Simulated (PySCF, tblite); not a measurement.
# CH₁₂ClFGeO₃Si₃Sn, a cluster model of a defect (Sn site with back bonds O, F, Cl): infrared bands, NMR shifts and electronic excitations

Aim: the infrared bands, NMR shifts and electronic excitations of `[OH][Sn]([F])([Cl])[Si](C[SiH3])(O[SiH3])[O][GeH3]`. It is drawn as: vacancy, direct bond.

Programs: tblite 0.8.0 and PySCF 2.14.0. All values are calculated, for the isolated system unless a continuum is named. Atoms count from 0, parts from 1.

### Step 1. The system as given

23 atoms, charge 0, multiplicity 1; geometry: distance geometry start.

### Step 2. Geometry optimisation with GFN1-xTB

The job: settings as JSON, then the geometry in Å.

```
{"job": {"kind": "relax", "xc": "GFN1-xTB", "basis": "xTB"}, "charge": 0, "multiplicity": 1}
Sn    -0.655399     1.002964     0.478041
O      0.468966     1.873110    -0.986985
F     -1.489931     2.381170     1.609056
Cl     0.746275    -0.392609     1.852721
Si    -2.487757    -0.377560    -0.571913
O     -1.796030    -1.250805    -1.951605
Si    -0.140230    -1.888734    -2.062693
C     -3.119115    -1.572641     0.648121
Si    -3.696953    -0.667022     2.142395
O     -3.767422     0.691203    -1.137355
Ge    -3.535147     2.252205    -2.091823
H      1.355166     1.597687    -1.263895
H      0.584633    -1.144943    -3.019207
H     -0.182494    -3.256537    -2.443793
H      0.473228    -1.769377    -0.799090
H     -3.919491    -2.082302     0.244568
H     -2.375839    -2.241312     0.927933
H     -2.891185     0.495994     2.349042
H     -5.043211    -0.283120     1.962938
H     -3.608504    -1.505076     3.267314
H     -2.356514     2.086631    -3.027400
H     -4.775124     2.507644    -2.938026
H     -3.305145     3.404516    -1.193479
```

Method: GFN1-xTB geometry optimisation, gas phase.

Command:

```console
$ OMP_NUM_THREADS=1 python cluster_run.py task.json out
```

One launch serves the whole session: the jobs run in the order shown.

The program printed:

```text
step      E/eV     max force
  0   -1145.48577    5.032
  1   -1146.25305    2.909
  2   -1146.57898    2.106
  3   -1146.67079    0.805
  4   -1146.75498    0.855
  5   -1146.85066    1.164
  6   -1146.90720    0.928
  7   -1146.95883    0.417
  8   -1146.99150    0.638
  9   -1147.03033    0.746
 10   -1147.05938    0.381
 11   -1147.08356    0.383
 12   -1147.11331    0.561
 13   -1147.14515    0.748
 14   -1147.17260    0.523
 15   -1147.19339    0.455
 16   -1147.21424    0.527
 17   -1147.24033    0.829
 18   -1147.26493    0.808
 19   -1147.26655    1.231
 20   -1147.29061    0.260
 21   -1147.29882    0.263
 22   -1147.32614    0.386
 23   -1147.34015    0.348
 24   -1147.35628    0.329
 25   -1147.36841    0.274
 26   -1147.38217    0.327
 27   -1147.39502    0.355
 28   -1147.40603    0.261
 29   -1147.41617    0.373
 30   -1147.42659    0.361
 31   -1147.43946    0.254
 32   -1147.45423    0.261
 33   -1147.46846    0.400
 34   -1147.48273    0.446
 35   -1147.49767    0.343
 36   -1147.51126    0.238
 37   -1147.52297    0.236
 38   -1147.53565    0.304
 39   -1147.55022    0.348
 40   -1147.56618    0.302
 41   -1147.58266    0.311
 42   -1147.59803    0.255
 43   -1147.61266    0.251
 44   -1147.62808    0.280
 45   -1147.64566    0.349
 46   -1147.66583    0.325
 47   -1147.69144    0.346
 48   -1147.72121    0.464
 49   -1147.76228    0.581
 50   -1147.82281    0.654
 51   -1147.91135    0.964
 52   -1148.01507    0.924
 53   -1148.12576    0.585
 54   -1148.11284    1.268
 55   -1148.18719    0.433
 56   -1148.21055    0.306
 57   -1148.24130    0.524
 58   -1148.26275    0.280
 59   -1148.27526    0.300
 60   -1148.28734    0.349
 61   -1148.30050    0.371
 62   -1148.31583    0.407
 63   -1148.33270    0.317
 64   -1148.34580    0.222
 65   -1148.35444    0.201
 66   -1148.36140    0.213
 67   -1148.36978    0.220
 68   -1148.38016    0.201
 69   -1148.39047    0.218
 70   -1148.40016    0.278
 71   -1148.41052    0.264
 72   -1148.42191    0.237
 73   -1148.43315    0.241
 74   -1148.44310    0.194
 75   -1148.45163    0.218
 76   -1148.45972    0.247
 77   -1148.46880    0.234
 78   -1148.47789    0.214
 79   -1148.48464    0.250
 80   -1148.48930    0.181
 81   -1148.49335    0.154
 82   -1148.49763    0.168
 83   -1148.50222    0.227
 84   -1148.50757    0.241
 85   -1148.51496    0.211
 86   -1148.52150    0.256
 87   -1148.52801    0.180
 88   -1148.53271    0.152
 89   -1148.53686    0.147
 90   -1148.54155    0.215
 91   -1148.54765    0.250
 92   -1148.55411    0.178
 93   -1148.55903    0.153
 94   -1148.56186    0.095
 95   -1148.56375    0.089
 96   -1148.56568    0.095
 97   -1148.56792    0.127
 98   -1148.57038    0.140
 99   -1148.57277    0.092
100   -1148.57482    0.100
101   -1148.57663    0.097
102   -1148.57857    0.127
103   -1148.58101    0.125
104   -1148.58318    0.094
105   -1148.58494    0.091
106   -1148.58613    0.079
107   -1148.58714    0.070
108   -1148.58834    0.070
109   -1148.59009    0.107
110   -1148.59243    0.143
111   -1148.59504    0.134
112   -1148.59748    0.103
113   -1148.59983    0.108
114   -1148.60258    0.111
115   -1148.60582    0.139
116   -1148.60893    0.135
117   -1148.61093    0.152
118   -1148.61250    0.069
119   -1148.61347    0.072
120   -1148.61469    0.061
121   -1148.61531    0.063
122   -1148.61600    0.056
123   -1148.61655    0.053
124   -1148.61718    0.069
125   -1148.61782    0.067
126   -1148.61853    0.063
127   -1148.61927    0.063
128   -1148.61997    0.068
129   -1148.62060    0.054
130   -1148.62117    0.056
131   -1148.62174    0.054
132   -1148.62236    0.055
133   -1148.62302    0.047
134   -1148.62362    0.050
135   -1148.62417    0.053
136   -1148.62474    0.067
137   -1148.62536    0.063
138   -1148.62603    0.068
139   -1148.62664    0.047
140   -1148.62717    0.060
141   -1148.62771    0.078
142   -1148.62833    0.062
143   -1148.62906    0.054
144   -1148.62968    0.059
145   -1148.63027    0.075
146   -1148.63077    0.063
147   -1148.63123    0.047
148   -1148.63167    0.055
149   -1148.63213    0.056
150   -1148.63260    0.055
151   -1148.63306    0.059
152   -1148.63347    0.048
153   -1148.63387    0.059
154   -1148.63429    0.062
155   -1148.63469    0.053
156   -1148.63497    0.035
157   -1148.63516    0.030
158   -1148.63534    0.037
159   -1148.63559    0.042
160   -1148.63593    0.052
161   -1148.63631    0.043
162   -1148.63666    0.041
163   -1148.63700    0.045
164   -1148.63735    0.044
165   -1148.63771    0.041
166   -1148.63805    0.045
167   -1148.63839    0.046
168   -1148.63874    0.046
169   -1148.63906    0.044
170   -1148.63930    0.031
171   -1148.63949    0.029
172   -1148.63969    0.030
173   -1148.63991    0.038
174   -1148.64010    0.034
175   -1148.64026    0.032
176   -1148.64041    0.029
177   -1148.64058    0.037
178   -1148.64076    0.038
179   -1148.64089    0.025
180   -1148.64099    0.019
181   -1148.64110    0.022
182   -1148.64124    0.037
183   -1148.64139    0.041
184   -1148.64154    0.033
185   -1148.64167    0.022
186   -1148.64182    0.026
187   -1148.64199    0.036
188   -1148.64217    0.038
189   -1148.64237    0.033
190   -1148.64259    0.031
191   -1148.64285    0.036
192   -1148.64312    0.050
193   -1148.64338    0.053
194   -1148.64366    0.045
195   -1148.64398    0.037
196   -1148.64432    0.040
197   -1148.64466    0.045
198   -1148.64498    0.045
199   -1148.64529    0.038
200   -1148.64561    0.038
201   -1148.64561    0.038
202   -1148.65002    0.058
203   -1148.65156    0.135
204   -1148.65353    0.149
205   -1148.65744    0.145
206   -1148.66179    0.205
207   -1148.66740    0.223
208   -1148.67112    0.319
209   -1148.67842    0.320
210   -1148.68739    0.343
211   -1148.70006    0.321
212   -1148.71183    0.340
213   -1148.72800    0.221
214   -1148.73329    0.280
215   -1148.73158    0.296
216   -1148.73203    0.287
217   -1148.73717    0.270
218   -1148.73912    0.198
219   -1148.74222    0.222
220   -1148.74501    0.226
221   -1148.74529    0.212
222   -1148.74654    0.080
223   -1148.74652    0.077
224   -1148.74665    0.084
225   -1148.74694    0.099
226   -1148.74746    0.048
227   -1148.74751    0.041
228   -1148.74775    0.045
229   -1148.74786    0.036
230   -1148.74816    0.037
231   -1148.74846    0.069
232   -1148.74873    0.044
233   -1148.74887    0.032
234   -1148.74897    0.023
235   -1148.74901    0.016
236   -1148.74903    0.012
237   -1148.74905    0.012
238   -1148.74906    0.009
239   -1148.74907    0.005
```

Wall time 98 s (1 thread of Intel Xeon at 2.70GHz, shared host).

The steps of the relaxation:

| step | energy from step 0 (eV) | largest force (eV/Å) |
| --- | --- | --- |
| 0 | 0.0000 | 5.0316 |
| 10 | -1.5736 | 0.3807 |
| 20 | -1.8048 | 0.2605 |
| 30 | -1.9408 | 0.3610 |
| 40 | -2.0804 | 0.3022 |
| 50 | -2.3370 | 0.6539 |
| 60 | -2.8016 | 0.3489 |
| 70 | -2.9144 | 0.2780 |
| 80 | -3.0035 | 0.1801 |
| 90 | -3.0558 | 0.2148 |
| 100 | -3.0891 | 0.1003 |
| 110 | -3.1067 | 0.1431 |
| 120 | -3.1289 | 0.0606 |
| 130 | -3.1354 | 0.0565 |
| 140 | -3.1414 | 0.0599 |
| 150 | -3.1468 | 0.0547 |
| 160 | -3.1502 | 0.0523 |
| 170 | -3.1535 | 0.0316 |
| 180 | -3.1552 | 0.0193 |
| 190 | -3.1568 | 0.0312 |
| 200 | -3.1598 | 0.0381 |
| 210 | -3.2016 | 0.3432 |
| 220 | -3.2592 | 0.2268 |
| 230 | -3.2624 | 0.0363 |
| 239 | -3.2633 | 0.0058 |

Close pairs (by a distance rule), those that changed most:

| bond | before (Å) | after (Å) | change (Å) |
| --- | --- | --- | --- |
| O1–Si6 | 3.960 | 1.962 | -1.998 |
| Sn0–Si4 | 2.523 | 2.776 | +0.253 |
| Si4–O5 | 1.773 | 1.574 | -0.199 |
| Si4–O9 | 1.761 | 1.575 | -0.185 |
| Sn0–O1 | 2.041 | 2.193 | +0.152 |
| Sn0–F2 | 1.969 | 2.057 | +0.088 |
| Si6–H13 | 1.421 | 1.495 | +0.074 |
| C7–H15 | 1.031 | 1.099 | +0.068 |

### Step 3. Infrared spectrum: GFN1-xTB

The job: settings as JSON, then the geometry in Å.

```
{"job": {"kind": "ir", "xc": "GFN1-xTB", "basis": "xTB"}, "charge": 0, "multiplicity": 1}
Sn     0.677450     1.142052     0.988728
O      2.389538     0.441776    -0.189959
F     -0.120365     2.618448    -0.200056
Cl     2.030454     2.540866     2.410211
Si    -0.698272    -0.774468    -0.473869
O      0.706923    -1.234959    -1.012954
Si     2.428429    -1.117037    -1.380602
C     -1.436209    -1.709651     0.990692
Si    -1.036187    -0.830328     2.636001
O     -1.642387     0.222315    -1.246639
Ge    -2.034184     1.882506    -2.016533
H      3.193158     0.953831    -0.119989
H      2.807435    -0.161771    -2.407421
H      2.327479    -2.321126    -2.260629
H      3.340807    -1.678851    -0.402376
H     -2.525639    -1.808704     0.881526
H     -1.037822    -2.734147     1.015703
H      0.374778    -0.884132     2.973090
H     -1.570520     0.520275     2.694120
H     -1.732162    -1.590558     3.673832
H     -0.782072     2.343993    -2.641628
H     -3.076846     1.499776    -3.009044
H     -2.583785     2.679895    -0.902204
```

Level: GFN1-xTB harmonic vibrations, gas phase.

The program printed:

```text
mode    cm-1     km/mol
  1      20.5      0.33
  2      29.9      1.24
  3      43.9      0.98
  4      52.4      6.50
  5      62.1      8.92
  6      66.1      5.94
  7      78.4      7.83
  8      97.7      5.10
  9     110.8      4.49
 10     128.1      0.73
 11     144.6      4.85
 12     158.6     13.55
 13     173.2      5.86
 14     185.4     11.37
 15     234.9     95.03
 16     262.1      8.65
 17     269.2      5.91
 18     288.7     34.45
 19     312.4    221.90
 20     321.4    128.36
 21     325.7    121.62
 22     338.3     71.11
 23     343.9      8.29
 24     365.4    106.17
 25     405.1    106.10
 26     424.0    192.80
 27     439.9      2.34
 28     467.4    121.27
 29     546.9     94.94
 30     576.0    101.40
 31     599.9    122.58
 32     601.8    102.03
 33     639.6    170.88
 34     643.7    223.95
 35     711.1    303.33
 36     728.5    167.55
 37     739.9    429.52
 38     748.7    188.01
 39     797.7    443.74
 40     808.6    161.58
 41     829.5    180.58
 42     864.5    665.70
 43     881.6    292.53
 44     887.6    318.29
 45     938.9    202.32
 46     961.1    163.28
 47    1005.2    383.82
 48    1074.9    470.78
 49    1123.8    308.24
 50    1167.9     85.37
 51    1355.8      1.63
 52    1985.0    297.60
 53    2158.3    345.95
 54    2173.1     93.54
 55    2182.6    408.54
 56    2184.4    150.46
 57    2201.9    170.48
 58    2203.5    426.43
 59    2267.9    335.05
 60    2287.8    299.62
 61    2911.2      6.30
 62    2931.5      7.96
 63    3716.0     52.15
```

Run time: 5.5 s. Hardware: 1 thread of Intel Xeon at 2.70GHz, shared host; peak memory 0.18 GiB.

The strongest bands and the atoms that carry them:

| cm⁻¹ | km/mol | atoms |
| --- | --- | --- |
| 740 | 429.5 | H21 19 %, H22 18 %, C7 18 %, H20 17 % |
| 798 | 443.7 | H17 42 %, H18 41 % |
| 864 | 665.7 | H19 36 %, H18 30 %, H17 28 % |
| 1075 | 470.8 | H12 31 %, H14 25 %, H13 17 %, O9 12 % |
| 2183 | 408.5 | H21 97 % |
| 2204 | 426.4 | H14 69 %, H12 19 % |

(Continued in part 2 of 2.)
